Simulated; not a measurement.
# Rb3SrCl: from a guess to a relaxed structure, part 2 of 3

Aim: relax a trial structure of Rb3SrCl and see where it ends.

DFT PBE, scalar-relativistic, plane waves, PAW. Earlier steps stand in the parts before.

### 3 A loose first relaxation

input.yaml reads:

```yaml
crystal:
  lattice:
    - [5.51136289, 0.0, 0.0]
    - [0.0, 5.51136289, 0.0]
    - [0.0, 0.0, 5.51136289]
  atoms:
    - { symbol: Rb, position: [0.0, 0.5, 0.5] }
    - { symbol: Rb, position: [0.5, 0.0, 0.5] }
    - { symbol: Rb, position: [0.5, 0.5, 0.0] }
    - { symbol: Sr, position: [0.0, 0.0, 0.0] }
    - { symbol: Cl, position: [0.5, 0.5, 0.5] }
basis:
  ecutwfc: 420
kpoints:
  mp_grid: { grid: [4, 4, 4] }
hamiltonian:
  xc: pbe
scf:
  occupations: { method: gaussian, width: 0.1 }
  lower_state_search: "off"
output:
  forces: true
  stress: true
  eigenvalues: true
relax:
  adjacent_minimum: "off"
  f_tol: 0.04
  max_steps: 70
  cell: { stress_tol: 0.4 }
```

Started as:

```bash
dft run input.yaml --threads 1 --pin off --max-ram 2048MiB --backend cpu --events-out ev --progress --plain --runs-dir out
```

Log:

```text
Warning: RAYON_NUM_THREADS=1 ignored (pool sized by the plan → 1); use --threads N
Engine: dft, x86_64-unknown-linux-gnu
Pseudopotentials: kind: paw
Pseudopotential: Rb, paw, valence charge 9, recommended cutoff 420 eV (normal), Rb.paw
Pseudopotential: Sr, paw, valence charge 10, recommended cutoff 420 eV (normal), Sr.paw
Pseudopotential: Cl, paw, valence charge 7, recommended cutoff 420 eV (normal), Cl.paw
Functional definition: PBE
  parameter kappa = 0.804
  parameter beta = 0.06672455060314922
  exchange = pbe_x(kappa = kappa, mu = beta*pi^2/3)
  correlation = pbe_c(beta = beta)
Crystal: 5 atoms, lattice volume = 167.408 Å³
Basis set: ecut = 420 eV, 3239 PW (Γ), exchange–correlation on 80×80×80 points (8 copies of the dense FFT grid, shifted against one another)
Bands: 27, of which v1, the nominal top of the filled ones, is band 22 counted from 1 (21 counted from 0)
Symmetry: 48 space group operations
Space group: Pm-3m (ITA 221), of the structure as read, at distance tolerance 5.5e-5 Å
k-points: 10 of 64
Non-local potential: Rb, projectors of the file, l = 0: 3, l = 1: 2, l = 2: 2
Non-local potential: Sr, projectors of the file, l = 0: 3, l = 1: 2, l = 2: 2
Non-local potential: Cl, projectors of the file, l = 0: 2, l = 1: 2, l = 2: 2
PAW form: soft (Blöchl's): semilocal exchange-correlation on the pseudo side does not see the compensation charge
PAW one-centre angular grid: Rb, 110 points (default); XC on 64 Gauss nodes
PAW one-centre angular grid: Sr, 110 points (default); XC on 64 Gauss nodes
PAW one-centre angular grid: Cl, 110 points (default); XC on 64 Gauss nodes
Initial density: superposition of atomic densities (neutral atoms: chi_scale 0, normalization atom), corrected by the library's trained network
Initial wavefunctions: pseudopotential atomic-orbital guess
Functional: x = pbe(κ = 0.804, μ = 0.2195149727645171), c = pbe(β = 0.06672455060314922)
SCF iter   1: F=—  HF=-14425.191265 eV  |F-HF|=—  |Δ(HF+E_count)|=         —  Δρ=2.72e-3  dr2=1.97e-2  ethr=1.77e-3  ⟨swp⟩=8.7  Hψ=1470  notcnv=0
preconditioner: auto → Resta (q_TF=auto, 2.184 Å⁻¹)  ε∞=3.1  [insulator: Δε(μ)=0.181 eV  Ē_g=10.378 eV  σ=0.100 eV  W_gap=0.78  n_scr=26 (ndim 8)  ℏωp=15.2 eV  f_vac=0.000  D(μ)=2.25/eV (n_scr^D=6)  ε∞_Penn≈3.1]
SCF iter   2: F=—  HF=-14425.188012 eV  |F-HF|=—  |Δ(HF+E_count)|=   3.25e-3  Δρ=1.63e-3  dr2=7.72e-3  ethr=4.47e-5  ⟨swp⟩=2.1  Hψ=457  notcnv=0
SCF iter   3: F=—  HF=-14425.187603 eV  |F-HF|=—  |Δ(HF+E_count)|=   4.10e-4  Δρ=3.82e-4  dr2=3.63e-4  ethr=1.75e-5  ⟨swp⟩=2.9  Hψ=399  notcnv=0
SCF iter   4: F=—  HF=-14425.187566 eV  |F-HF|=—  |Δ(HF+E_count)|=   3.62e-5  Δρ=1.21e-4  dr2=2.29e-5  ethr=8.24e-7  ⟨swp⟩=2.7  Hψ=465  notcnv=0
SCF iter   5: F=—  HF=-14425.187513 eV  |F-HF|=—  |Δ(HF+E_count)|=   5.32e-5  Δρ=1.89e-5  dr2=3.73e-7  ethr=5.21e-8  ⟨swp⟩=2.1  Hψ=466  notcnv=0
SCF iter   6: F=-14425.187514 eV  HF=-14425.187514 eV  |F-HF|=1.73e-8  |Δ(HF+E_count)|=   4.37e-7  Δρ=3.74e-6  dr2=2.51e-8  ethr=2.27e-10  ⟨swp⟩=7.4  Hψ=1408  notcnv=0
SCF 1 converged in 6 iterations: F = -14425.187514 eV  dr2 = 2.51e-8
relax step   1: F+E_penalty+E_count = -14425.18751376 eV  Δ(F+E_penalty+E_count) = +0.000e0 eV  max|allowed force component| = 5.869e-29 eV/Å  Δτ_max = 0.0000 Å  P = +13.991 GPa  Ω = 167.408 Å³  (6 SCF iters, dr2 threshold 1.00e-7 eV, accepted)
Crystal: 5 atoms, lattice volume = 192.453 Å³
Basis set: ecut = 420 eV, 3791 PW (Γ), exchange–correlation on 80×80×80 points (8 copies of the dense FFT grid, shifted against one another)
Initial density: handed on by an earlier stage of this run
Initial wavefunctions: those handed on with the density
iter 1 solved again at ethr=1.80e-4 eV; its pass at ethr=3.10e-3 eV (dr2=7.92e-2 eV) is discarded
SCF iter   1: F=—  HF=-14426.892484 eV  |F-HF|=—  |Δ(HF+E_count)|=         —  Δρ=2.97e-3  dr2=7.98e-2  ethr=1.80e-4  ⟨swp⟩=1.0  Hψ=1488  notcnv=0
preconditioner: auto → Kerker (q_TF=auto, 2.133 Å⁻¹)  [metal: Δε(μ)=0.125 eV  Ē_g=10.500 eV  σ=0.100 eV  W_gap=0.48  n_scr=26 (ndim 8)  ℏωp=14.2 eV  f_vac=0.000  D(μ)=4.77/eV (n_scr^D=26)]
SCF iter   2: F=—  HF=-14426.882233 eV  |F-HF|=—  |Δ(HF+E_count)|=   1.03e-2  Δρ=2.27e-3  dr2=5.55e-2  ethr=1.80e-4  ⟨swp⟩=1.0  Hψ=270  notcnv=0
SCF iter   3: F=—  HF=-14426.865303 eV  |F-HF|=—  |Δ(HF+E_count)|=   1.69e-2  Δρ=1.13e-3  dr2=1.65e-2  ethr=1.26e-4  ⟨swp⟩=2.4  Hψ=312  notcnv=0
SCF iter   4: F=—  HF=-14426.858290 eV  |F-HF|=—  |Δ(HF+E_count)|=   7.01e-3  Δρ=2.68e-4  dr2=2.30e-4  ethr=3.75e-5  ⟨swp⟩=2.9  Hψ=482  notcnv=0
SCF iter   5: F=—  HF=-14426.858455 eV  |F-HF|=—  |Δ(HF+E_count)|=   1.65e-4  Δρ=1.12e-4  dr2=2.80e-5  ethr=5.22e-7  ⟨swp⟩=2.3  Hψ=471  notcnv=0
SCF iter   6: F=—  HF=-14426.858476 eV  |F-HF|=—  |Δ(HF+E_count)|=   2.14e-5  Δρ=2.44e-5  dr2=1.52e-6  ethr=6.36e-8  ⟨swp⟩=2.0  Hψ=468  notcnv=0
SCF iter   7: F=-14426.858477 eV  HF=-14426.858477 eV  |F-HF|=3.59e-8  |Δ(HF+E_count)|=   9.98e-7  Δρ=7.91e-6  dr2=1.85e-7  ethr=1.14e-9  ⟨swp⟩=8.3  Hψ=1317  notcnv=0
SCF 2 converged in 7 iterations: F = -14426.858477 eV  dr2 = 1.85e-7
relax step   2: F+E_penalty+E_count = -14426.85847706 eV  Δ(F+E_penalty+E_count) = -1.671e0 eV  max|allowed force component| = 2.164e-29 eV/Å  Δτ_max = 0.0000 Å  P = +7.993 GPa  Ω = 192.453 Å³  energy of the carried Pulay correction = -3.337e-4 eV  (7 SCF iters, dr2 threshold 5.00e-7 eV, accepted)
Crystal: 5 atoms, lattice volume = 220.591 Å³
Basis set: ecut = 420 eV, 4337 PW (Γ), exchange–correlation on 80×80×80 points (8 copies of the dense FFT grid, shifted against one another)
iter 1 solved again at ethr=1.93e-4 eV; its pass at ethr=3.10e-3 eV (dr2=8.49e-2 eV) is discarded
SCF iter   1: F=—  HF=-14427.937666 eV  |F-HF|=—  |Δ(HF+E_count)|=         —  Δρ=2.79e-3  dr2=8.60e-2  ethr=1.93e-4  ⟨swp⟩=1.0  Hψ=1475  notcnv=0
preconditioner: auto → Resta (q_TF=auto, 2.085 Å⁻¹)  ε∞=2.6  [insulator: Δε(μ)=0.152 eV  Ē_g=10.513 eV  σ=0.100 eV  W_gap=0.54  n_scr=32 (ndim 8)  ℏωp=13.2 eV  f_vac=0.000  D(μ)=6.08/eV (n_scr^D=32)  ε∞_Penn≈2.6]
SCF iter   2: F=—  HF=-14427.913213 eV  |F-HF|=—  |Δ(HF+E_count)|=   2.45e-2  Δρ=1.66e-3  dr2=2.74e-2  ethr=1.93e-4  ⟨swp⟩=2.0  Hψ=322  notcnv=0
SCF iter   3: F=—  HF=-14427.902646 eV  |F-HF|=—  |Δ(HF+E_count)|=   1.06e-2  Δρ=3.70e-4  dr2=1.05e-3  ethr=6.22e-5  ⟨swp⟩=3.0  Hψ=431  notcnv=0
SCF iter   4: F=—  HF=-14427.902582 eV  |F-HF|=—  |Δ(HF+E_count)|=   6.34e-5  Δρ=1.60e-4  dr2=7.40e-5  ethr=2.39e-6  ⟨swp⟩=2.5  Hψ=413  notcnv=0
SCF iter   5: F=—  HF=-14427.902711 eV  |F-HF|=—  |Δ(HF+E_count)|=   1.29e-4  Δρ=2.35e-5  dr2=1.78e-6  ethr=1.68e-7  ⟨swp⟩=2.0  Hψ=425  notcnv=0
SCF iter   6: F=-14427.902712 eV  HF=-14427.902712 eV  |F-HF|=3.85e-8  |Δ(HF+E_count)|=   1.16e-6  Δρ=5.76e-6  dr2=5.48e-8  ethr=1.14e-9  ⟨swp⟩=7.5  Hψ=1292  notcnv=0
SCF 3 converged in 6 iterations: F = -14427.902712 eV  dr2 = 5.48e-8
relax step   3: F+E_penalty+E_count = -14427.90271236 eV  Δ(F+E_penalty+E_count) = -1.044e0 eV  max|allowed force component| = 7.073e-30 eV/Å  Δτ_max = 0.0000 Å  P = +4.266 GPa  Ω = 220.591 Å³  energy of the carried Pulay correction = -6.577e-4 eV  (6 SCF iters, dr2 threshold 5.00e-7 eV, accepted)
Crystal: 5 atoms, lattice volume = 251.346 Å³
Basis set: ecut = 420 eV, 4945 PW (Γ), exchange–correlation on 80×80×80 points (8 copies of the dense FFT grid, shifted against one another)
iter 1 solved again at ethr=1.75e-4 eV; its pass at ethr=3.10e-3 eV (dr2=7.70e-2 eV) is discarded
SCF iter   1: F=—  HF=-14428.511224 eV  |F-HF|=—  |Δ(HF+E_count)|=         —  Δρ=2.55e-3  dr2=7.82e-2  ethr=1.75e-4  ⟨swp⟩=1.0  Hψ=1435  notcnv=0
preconditioner: auto → Kerker (q_TF=auto, 2.041 Å⁻¹)  [metal: Δε(μ)=0.039 eV  Ē_g=4.482 eV  σ=0.100 eV  W_gap=0.22  n_scr=32 (ndim 8)  ℏωp=7.4 eV  f_vac=0.000  D(μ)=5.95/eV (n_scr^D=32)]
SCF iter   2: F=—  HF=-14428.499247 eV  |F-HF|=—  |Δ(HF+E_count)|=   1.20e-2  Δρ=1.75e-3  dr2=4.74e-2  ethr=1.75e-4  ⟨swp⟩=1.0  Hψ=270  notcnv=0
SCF iter   3: F=—  HF=-14428.483205 eV  |F-HF|=—  |Δ(HF+E_count)|=   1.60e-2  Δρ=7.64e-4  dr2=1.04e-2  ethr=1.08e-4  ⟨swp⟩=2.2  Hψ=330  notcnv=0
SCF iter   4: F=—  HF=-14428.479223 eV  |F-HF|=—  |Δ(HF+E_count)|=   3.98e-3  Δρ=3.22e-4  dr2=6.52e-4  ethr=2.36e-5  ⟨swp⟩=2.3  Hψ=417  notcnv=0
SCF iter   5: F=—  HF=-14428.479307 eV  |F-HF|=—  |Δ(HF+E_count)|=   8.43e-5  Δρ=9.48e-5  dr2=2.68e-5  ethr=1.48e-6  ⟨swp⟩=2.4  Hψ=414  notcnv=0
SCF iter   6: F=—  HF=-14428.479497 eV  |F-HF|=—  |Δ(HF+E_count)|=   1.89e-4  Δρ=2.28e-5  dr2=1.76e-6  ethr=6.09e-8  ⟨swp⟩=2.0  Hψ=479  notcnv=0
SCF iter   7: F=-14428.479497 eV  HF=-14428.479497 eV  |F-HF|=1.30e-7  |Δ(HF+E_count)|=   7.36e-7  Δρ=6.72e-6  dr2=2.24e-7  ethr=1.14e-9  ⟨swp⟩=8.0  Hψ=1230  notcnv=0
SCF 4 converged in 7 iterations: F = -14428.479497 eV  dr2 = 2.24e-7
relax step   4: F+E_penalty+E_count = -14428.47949747 eV  Δ(F+E_penalty+E_count) = -5.768e-1 eV  max|allowed force component| = 5.220e-30 eV/Å  Δτ_max = 0.0000 Å  P = +1.958 GPa  Ω = 251.346 Å³  energy of the carried Pulay correction = -9.630e-4 eV  (7 SCF iters, dr2 threshold 5.00e-7 eV, accepted)
Crystal: 5 atoms, lattice volume = 285.730 Å³
Basis set: ecut = 420 eV, 5575 PW (Γ), exchange–correlation on 80×80×80 points (8 copies of the dense FFT grid, shifted against one another)
iter 1 solved again at ethr=1.74e-4 eV; its pass at ethr=3.10e-3 eV (dr2=7.65e-2 eV) is discarded
SCF iter   1: F=—  HF=-14428.758203 eV  |F-HF|=—  |Δ(HF+E_count)|=         —  Δρ=2.52e-3  dr2=7.77e-2  ethr=1.74e-4  ⟨swp⟩=1.0  Hψ=1410  notcnv=0
preconditioner: auto → Kerker (q_TF=auto, 1.997 Å⁻¹)  [metal: Δε(μ)=0.074 eV  Ē_g=4.289 eV  σ=0.100 eV  W_gap=0.39  n_scr=32 (ndim 8)  ℏωp=6.9 eV  f_vac=0.000  D(μ)=5.92/eV (n_scr^D=32)]
SCF iter   2: F=—  HF=-14428.744419 eV  |F-HF|=—  |Δ(HF+E_count)|=   1.38e-2  Δρ=1.55e-3  dr2=4.17e-2  ethr=1.74e-4  ⟨swp⟩=2.0  Hψ=299  notcnv=0
SCF iter   3: F=—  HF=-14428.730396 eV  |F-HF|=—  |Δ(HF+E_count)|=   1.40e-2  Δρ=6.96e-4  dr2=9.90e-3  ethr=9.47e-5  ⟨swp⟩=2.0  Hψ=319  notcnv=0
SCF iter   4: F=—  HF=-14428.726681 eV  |F-HF|=—  |Δ(HF+E_count)|=   3.71e-3  Δρ=3.10e-4  dr2=8.63e-4  ethr=2.25e-5  ⟨swp⟩=2.4  Hψ=420  notcnv=0
SCF iter   5: F=—  HF=-14428.726661 eV  |F-HF|=—  |Δ(HF+E_count)|=   2.04e-5  Δρ=9.66e-5  dr2=4.00e-5  ethr=1.96e-6  ⟨swp⟩=3.0  Hψ=453  notcnv=0
SCF iter   6: F=—  HF=-14428.726923 eV  |F-HF|=—  |Δ(HF+E_count)|=   2.62e-4  Δρ=2.46e-5  dr2=2.99e-6  ethr=9.09e-8  ⟨swp⟩=2.2  Hψ=491  notcnv=0
SCF iter   7: F=-14428.726924 eV  HF=-14428.726924 eV  |F-HF|=1.79e-7  |Δ(HF+E_count)|=   9.99e-7  Δρ=6.54e-6  dr2=2.43e-7  ethr=1.14e-9  ⟨swp⟩=8.2  Hψ=1221  notcnv=0
SCF 5 converged in 7 iterations: F = -14428.726924 eV  dr2 = 2.43e-7
relax step   5: F+E_penalty+E_count = -14428.72692416 eV  Δ(F+E_penalty+E_count) = -2.474e-1 eV  max|allowed force component| = 2.971e-30 eV/Å  Δτ_max = 0.0000 Å  P = +0.487 GPa  Ω = 285.730 Å³  energy of the carried Pulay correction = -1.257e-3 eV  (7 SCF iters, dr2 threshold 5.00e-7 eV, accepted)
Crystal: 5 atoms, lattice volume = 302.210 Å³
Basis set: ecut = 420 eV, 5887 PW (Γ), exchange–correlation on 80×80×80 points (8 copies of the dense FFT grid, shifted against one another)
iter 1 solved again at ethr=3.41e-5 eV; its pass at ethr=3.10e-3 eV (dr2=1.50e-2 eV) is discarded
SCF iter   1: F=—  HF=-14428.757171 eV  |F-HF|=—  |Δ(HF+E_count)|=         —  Δρ=1.14e-3  dr2=1.50e-2  ethr=3.41e-5  ⟨swp⟩=1.6  Hψ=1400  notcnv=0
preconditioner: auto → Kerker (q_TF=auto, 1.979 Å⁻¹)  [metal: Δε(μ)=0.073 eV  Ē_g=4.017 eV  σ=0.100 eV  W_gap=0.38  n_scr=32 (ndim 8)  ℏωp=6.8 eV  f_vac=0.000  D(μ)=6.01/eV (n_scr^D=32)]
SCF iter   2: F=—  HF=-14428.754269 eV  |F-HF|=—  |Δ(HF+E_count)|=   2.90e-3  Δρ=6.48e-4  dr2=7.16e-3  ethr=3.41e-5  ⟨swp⟩=2.0  Hψ=300  notcnv=0
SCF iter   3: F=—  HF=-14428.751899 eV  |F-HF|=—  |Δ(HF+E_count)|=   2.37e-3  Δρ=2.90e-4  dr2=1.85e-3  ethr=1.63e-5  ⟨swp⟩=2.0  Hψ=319  notcnv=0
SCF iter   4: F=—  HF=-14428.751196 eV  |F-HF|=—  |Δ(HF+E_count)|=   7.03e-4  Δρ=1.33e-4  dr2=1.84e-4  ethr=4.20e-6  ⟨swp⟩=2.0  Hψ=321  notcnv=0
SCF iter   5: F=—  HF=-14428.751466 eV  |F-HF|=—  |Δ(HF+E_count)|=   2.70e-4  Δρ=4.13e-5  dr2=1.17e-5  ethr=4.19e-7  ⟨swp⟩=3.0  Hψ=477  notcnv=0
SCF iter   6: F=—  HF=-14428.751468 eV  |F-HF|=—  |Δ(HF+E_count)|=   1.64e-6  Δρ=1.17e-5  dr2=8.79e-7  ethr=2.66e-8  ⟨swp⟩=3.0  Hψ=443  notcnv=0
SCF iter   7: F=-14428.751468 eV  HF=-14428.751468 eV  |F-HF|=3.52e-8  |Δ(HF+E_count)|=   2.30e-7  Δρ=2.60e-6  dr2=3.68e-8  ethr=1.14e-9  ⟨swp⟩=7.4  Hψ=1140  notcnv=0
SCF 6 converged in 7 iterations: F = -14428.751468 eV  dr2 = 3.68e-8
relax step   6: F+E_penalty+E_count = -14428.75146802 eV  Δ(F+E_penalty+E_count) = -2.454e-2 eV  max|allowed force component| = 1.001e-29 eV/Å  Δτ_max = 0.0000 Å  P = +0.011 GPa  Ω = 302.210 Å³  energy of the carried Pulay correction = -1.383e-3 eV  (7 SCF iters, dr2 threshold 5.00e-7 eV, accepted)
Basis set: ecut = 420 eV, 5887 PW (Γ), exchange–correlation on 90×90×90 points (8 copies of the dense FFT grid, shifted against one another)
Initial wavefunctions: pseudopotential atomic-orbital guess (no wavefunctions were taken with the density)
iter 1 solved again at ethr=5.64e-7 eV; its pass at ethr=3.10e-3 eV (dr2=2.48e-4 eV) is discarded
SCF iter   1: F=—  HF=-14428.778090 eV  |F-HF|=—  |Δ(HF+E_count)|=         —  Δρ=6.59e-4  dr2=2.36e-4  ethr=5.64e-7  ⟨swp⟩=4.0  Hψ=2303  notcnv=0
preconditioner: auto → Kerker (q_TF=auto, 1.979 Å⁻¹)  [metal: Δε(μ)=0.066 eV  Ē_g=3.881 eV  σ=0.100 eV  W_gap=0.35  n_scr=32 (ndim 8)  ℏωp=6.8 eV  f_vac=0.000  D(μ)=6.17/eV (n_scr^D=32)]
SCF iter   2: F=—  HF=-14428.778581 eV  |F-HF|=—  |Δ(HF+E_count)|=   4.92e-4  Δρ=3.50e-4  dr2=6.26e-5  ethr=5.37e-7  ⟨swp⟩=2.0  Hψ=400  notcnv=0
SCF iter   3: F=—  HF=-14428.778771 eV  |F-HF|=—  |Δ(HF+E_count)|=   1.89e-4  Δρ=1.51e-5  dr2=1.83e-7  ethr=1.42e-7  ⟨swp⟩=2.0  Hψ=437  notcnv=0
SCF iter   4: F=—  HF=-14428.778696 eV  |F-HF|=—  |Δ(HF+E_count)|=   7.48e-5  Δρ=3.12e-6  dr2=2.04e-8  ethr=4.15e-10  ⟨swp⟩=2.0  Hψ=498  notcnv=0
SCF iter   5: F=-14428.778696 eV  HF=-14428.778696 eV  |F-HF|=4.37e-10  |Δ(HF+E_count)|=   1.05e-8  Δρ=1.05e-6  dr2=3.07e-9  ethr=7.27e-12  ⟨swp⟩=6.5  Hψ=1356  notcnv=0
SCF 7 converged in 5 iterations: F = -14428.778696 eV  dr2 = 3.07e-9
relax step   7: F+E_penalty+E_count = -14428.77869618 eV  Δ(F+E_penalty+E_count) = -2.723e-2 eV  max|allowed force component| = 3.576e-30 eV/Å  Δτ_max = 0.0000 Å  P = +0.131 GPa  Ω = 302.210 Å³  stress off target by 1.31e-1 GPa  SCF on the basis re-selected at this cell (its energy is not comparable with the rows above)  (5 SCF iters)
basis re-selected at this cell: Δ(F+E_penalty+E_count) = -2.723e-2 eV, ΔP = +0.120 GPa vs the last step (what re-selecting the basis moved, of the pressure what is left beyond the Pulay correction that the steps carried, after the strain that the cell walked since its last selection, with what the two solves' SCF thresholds leave and, on support functions, any second-order correction that the steps lacked; it is no measure of the basis error at this ecutwfc). The dense FFT grid was sized anew with the basis: this SCF ran on 45×45×45 points, the steps before it on 40×40×40, so part of this shift can come from that change (see relax.cell in the input reference). This SCF's stress stands 1.31e-1 GPa from its target on what of the cell is left free (relax.cell.stress_tol is 4.00e-1 GPa) and its largest allowed force component is 3.58e-30 eV/Å (relax.f_tol is 4.00e-2 eV/Å): within both
SCF converged after 5 iterations
Free energy (F): -14428.778696 eV
Harris-Foulkes:  -14428.778696 eV  (|F-HF|=4.37e-10)
Internal energy: -14428.747878 eV  (E = F + TS)
E sigma→0 (E₀):  -14428.763287 eV
Entropy (-TS):   -0.030818 eV (-6.164 meV/atom)
Fermi energy:    3.441906 eV
--- Per-component energies (eV) ---
  E_band       = -503.805489
  E_kinetic    = 975.812443
  E_local      = -3179.734332  (includes V_loc(G=0)·N_el)
  E_nonlocal   = 752.091403
  E_hartree    = 892.590475
  E_xc         = -667.585068
  E_vxc        = -688.589226  (∫ρ·V_xc dr)
  E_paw        = -11208.055368  (= ΣΔE_a)
  E_vpaw       = -148.565651  (= ΣTr[D̂ρ^β])
  E_aug_tail   = 0.000086  (compensation charges beyond the density's cutoff)
  E_ewald      = -1993.867518
  E_smearing   = -0.030818  (= −TS)
  E_closure    = 0.000000  (closes the sum)
  Σ components = -14428.778696   (vs F -14428.778696, Δ=0.00e0)
--- Forces (eV/Å), atoms counted from 1 ---
  atom   1  Rb    -0.00000000    -0.00000000    -0.00000000
  atom   2  Rb    -0.00000000     0.00000000     0.00000000
  atom   3  Rb    -0.00000000    -0.00000000     0.00000000
  atom   4  Sr    -0.00000000    -0.00000000    -0.00000000
  atom   5  Cl    -0.00000000    -0.00000000     0.00000000
  max |Σ_I F_I| component: 1.26e-29 eV/Å
--- Stress (GPa, compression-positive) ---
        0.131067      -0.000000       0.000000
       -0.000000       0.131067      -0.000000
        0.000000      -0.000000       0.131067
  P = ⅓ Tr σ = 0.1311 GPa (1.311 kbar)
--- Band table (eV; the first three rows and the last of 10) ---
  k-point 0: bands = ["-34.4085", "-25.0598", "-25.0496", "-25.0496", "-16.3472", "-16.3472", "-16.3472", "-12.6563", "-9.2379", "-9.2379", "-9.2379", "-9.1660", "-9.1660", "-9.1660", "-9.1021", "-9.1021", "-9.1021", "-0.8958", "-0.8958", "-0.8958", "1.0478", "3.5385", "3.5385", "4.4869", "4.4869", "4.4869", "5.0051"]
  k-point 1: bands = ["-34.4085", "-25.0585", "-25.0509", "-25.0496", "-16.3473", "-16.3472", "-16.3472", "-12.6705", "-9.2273", "-9.2273", "-9.2110", "-9.1695", "-9.1695", "-9.1672", "-9.1093", "-9.1093", "-9.0875", "-1.0566", "-0.9040", "-0.9040", "1.3117", "3.2236", "3.7147", "4.5322", "4.5322", "4.5838", "4.6816"]
  k-point 2: bands = ["-34.4085", "-25.0564", "-25.0529", "-25.0496", "-16.3474", "-16.3472", "-16.3472", "-12.6844", "-9.2129", "-9.2129", "-9.1920", "-9.1766", "-9.1766", "-9.1684", "-9.1169", "-9.1169", "-9.0647", "-1.2066", "-0.9122", "-0.9122", "1.7645", "2.5860", "3.9381", "4.6673", "4.6673", "4.6735", "4.6735"]
  k-point 9: bands = ["-34.4085", "-25.0529", "-25.0529", "-25.0529", "-16.3475", "-16.3475", "-16.3475", "-12.7396", "-9.2305", "-9.2305", "-9.2305", "-9.1260", "-9.1260", "-9.1260", "-9.0745", "-9.0745", "-9.0447", "-1.2363", "-1.2363", "-1.2363", "2.4537", "3.7918", "3.7918", "3.7918", "3.8221", "3.8221", "3.8221"]
--- Relaxed structure (6 steps of the walk, 6 accepted, 1 SCFs on fresh bases) ---
  F+E_penalty+E_count = -14428.77869618 eV   max|allowed force component| = 3.576e-30 eV/Å   (the final SCF, on the basis selected at the relaxed cell)
  cell:  # Å, volume = 302.2101 Å³
    - [6.710728137821256, -1.699231940516654e-33, 5.135813185032629e-34]
    - [-1.699231940516654e-33, 6.710728137821255, -1.0271626370065257e-33]
    - [5.135813185032629e-34, -1.0271626370065257e-33, 6.710728137821255]
  atoms:
    - { symbol: Rb, position: [6.755977846954204e-35, 0.5000000000000001, 0.5000000000000001] }
    - { symbol: Rb, position: [0.5, -3.2615065468110964e-35, 0.5000000000000001] }
    - { symbol: Rb, position: [0.5, 0.5000000000000001, 1.211416717388603e-34] }
    - { symbol: Sr, position: [-7.221907353721668e-35, -3.261506546814533e-35, -6.523013093626762e-35] }
    - { symbol: Cl, position: [0.5, 0.5000000000000001, 0.5000000000000001] }
```

Wall time 13 s (1 thread of Intel Xeon 6975P-C (Granite Rapids), shared host); peak memory 0.52 GiB.

Step by step:

```
step  E - E(step 1) (eV/cell)  largest force component (eV/Å)  pressure (GPa)  volume (Å³)
   1                   0.0000                          0.0000           13.99       167.41
   2                  -1.6710                          0.0000            7.99       192.45
   3                  -2.7152                          0.0000            4.27       220.59
   4                  -3.2920                          0.0000            1.96       251.35
   5                  -3.5394                          0.0000            0.49       285.73
   6                  -3.5640                          0.0000            0.01       302.21
   7                  -3.5912                          0.0000            0.13       302.21
```

Step 1 is the start. Step 7 repeats the geometry before it on a plane-wave basis chosen anew for that cell, so its energy need not be comparable with the rows above.

|  | before | after | change |
| --- | --- | --- | --- |
| a (Å) | 5.511 | 6.711 | +21.8 % |
| b (Å) | 5.511 | 6.711 | +21.8 % |
| c (Å) | 5.511 | 6.711 | +21.8 % |
| volume (Å³/atom) | 33.48 | 60.44 | +80.5 % |
| shortest distance (Å) | 2.756 | 3.355 | +21.8 % |
| space group (0.01 Å) | Pm-3m | Pm-3m | same |

The run keeps the 48 symmetry operations of the start, so it could not have lowered the symmetry.

[end of part 2 of 3]
